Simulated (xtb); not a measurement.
# GFN-FF run of C2H5GeN (SMILES NC#[C][GeH3])

Wanted: a structure relaxation of C2H5GeN. 

The calculation is run with xtb 6.7.1 later snapshot.

5 further runs of the same task are left out: 5 set aside as unsound or not needed.

## (1) Starting point

The species is C2H5GeN (9 atoms), meant as a singlet with charge 0. SMILES: `NC#[C][GeH3]`. All atoms were displaced at random from a relaxed shape. The run starts from this shape.

Bond lengths: N1–C2 1.304 Å, C2–C3 1.201 Å, C3–Ge4 1.869 Å, N1–H5 1.016 Å, N1–H6 1.152 Å, Ge4–H7 1.518 Å, Ge4–H8 1.438 Å, Ge4–H9 1.401 Å. Some angles: N1–C2–C3 173.0°, C2–C3–Ge4 178.8°, C2–N1–H5 117.0°, C2–N1–H6 120.2°, C3–Ge4–H7 109.5°, C3–Ge4–H8 110.6°, C3–Ge4–H9 105.3°, H5–N1–H6 102.6°, H7–Ge4–H8 111.8°, H7–Ge4–H9 106.1°.

## (2) A geometry optimisation at GFN-FF

Input file .CHRG:

```
0
```

Input file .UHF:

```
0
```

Input file coord:

```
$coord
      1.190376280424      3.879796706469     -1.914424845075  n
      0.489287888188      1.774490625546     -0.843706022862  c
      0.113175697604     -0.225123073227      0.162799905637  c
     -0.534149986387     -3.344626267975      1.687317559417  ge
      0.862981229333      4.052385393431     -3.798425099543  h
      0.497508196830      5.789780695151     -1.134515976180  h
     -2.505606765903     -4.765983772612      0.163310131690  h
      1.761772768727     -4.774166286732      1.947986381048  h
     -1.673806017626     -2.765954334092      4.006068206117  h
$end
```

The run is started by

```
xtb coord --gff --opt extreme > run.log 2> xtb.err
```

The log of the run:

```text
* xtb version 6.7.1
[...]
   *** GEOMETRY OPTIMIZATION CONVERGED AFTER 19 ITERATIONS ***
[...]
         ::                     SUMMARY                     ::
         :::::::::::::::::::::::::::::::::::::::::::::::::::::
         :: total energy              -1.338539123910 Eh    ::
         :: gradient norm              0.000039519190 Eh/a0 ::
         ::.................................................::
         :: bond energy               -1.400224920153 Eh    ::
         :: angle energy               0.017669449329 Eh    ::
         :: torsion energy            -0.000050157504 Eh    ::
         :: repulsion energy           0.070924650655 Eh    ::
         :: electrostat energy        -0.024475588116 Eh    ::
         :: dispersion energy         -0.003181551642 Eh    ::
         :: HB energy                  0.000000000000 Eh    ::
         :: XB energy                  0.000000000000 Eh    ::
         :: bonded atm energy          0.000798993522 Eh    ::
         :: external energy            0.000000000000 Eh    ::
         :: add. restraining           0.000000000000 Eh    ::
         :: total charge              -0.000000000000 e     ::
[...]
molecular dipole:
                 x           y           z       tot (Debye)
 q only:       -0.304      -0.253       0.095       1.034
           -------------------------------------------------
          |                Geometry Summary                 |
[...]
          | TOTAL ENERGY               -1.338539123910 Eh   |
          | GRADIENT NORM               0.000039519190 Eh/α |
           -------------------------------------------------
########################################################################
[WARNING] Runtime exception occurred
-1- gfnff_setup: Could not read topology file.
########################################################################
[...]
```

Standard error:

```text
normal termination of xtb
```

Run time: 0.018 s. Hardware: 1 thread of Arm Neoverse V1, shared host.

The path in brief:

```tsv
step	energy from the first frame kept (eV)
0	0.0000
1	-0.5227
2	-0.6449
3	-0.6671
4	-0.6727
5	-0.6779
6	-0.6809
7	-0.6842
8	-0.6852
9	-0.6864
10	-0.6869
11	-0.6872
12	-0.6873
13	-0.6873
14	-0.6873
15	-0.6873
16	-0.6873
17	-0.6873
18	-0.6873
```

After the run. Bond lengths: N1–C2 1.356 Å, C2–C3 1.215 Å, C3–Ge4 1.870 Å, N1–H5 1.011 Å, N1–H6 1.011 Å, Ge4–H7 1.527 Å, Ge4–H8 1.527 Å, Ge4–H9 1.527 Å. Some angles: N1–C2–C3 180.0°, C2–C3–Ge4 179.7°, C2–N1–H5 117.4°, C2–N1–H6 117.5°, C3–Ge4–H7 115.9°, C3–Ge4–H8 115.9°, C3–Ge4–H9 115.9°, H5–N1–H6 107.2°, H7–Ge4–H8 102.4°, H7–Ge4–H9 102.4°.

## (3) Outcome

Level: GFN-FF.

| quantity | value |
| --- | --- |
| steric energy (arbitrary zero) | -1.33854 Eh |
| dipole moment (from atomic charges) | 1.03 D |
| dispersion energy | -8.35 kJ/mol |

What this shows: At the final geometry: Bond lengths: N1–C2 1.356 Å, C2–C3 1.215 Å, C3–Ge4 1.870 Å, N1–H5 1.011 Å, N1–H6 1.011 Å, Ge4–H7 1.527 Å, Ge4–H8 1.527 Å, Ge4–H9 1.527 Å. Some angles: N1–C2–C3 180.0°, C2–C3–Ge4 179.7°, C2–N1–H5 117.4°, C2–N1–H6 117.5°, C3–Ge4–H7 115.9°, C3–Ge4–H8 115.9°, C3–Ge4–H9 115.9°, H5–N1–H6 107.2°, H7–Ge4–H8 102.4°, H7–Ge4–H9 102.4°. The optimisation took 19 steps and changed the energy by -0.687 eV.
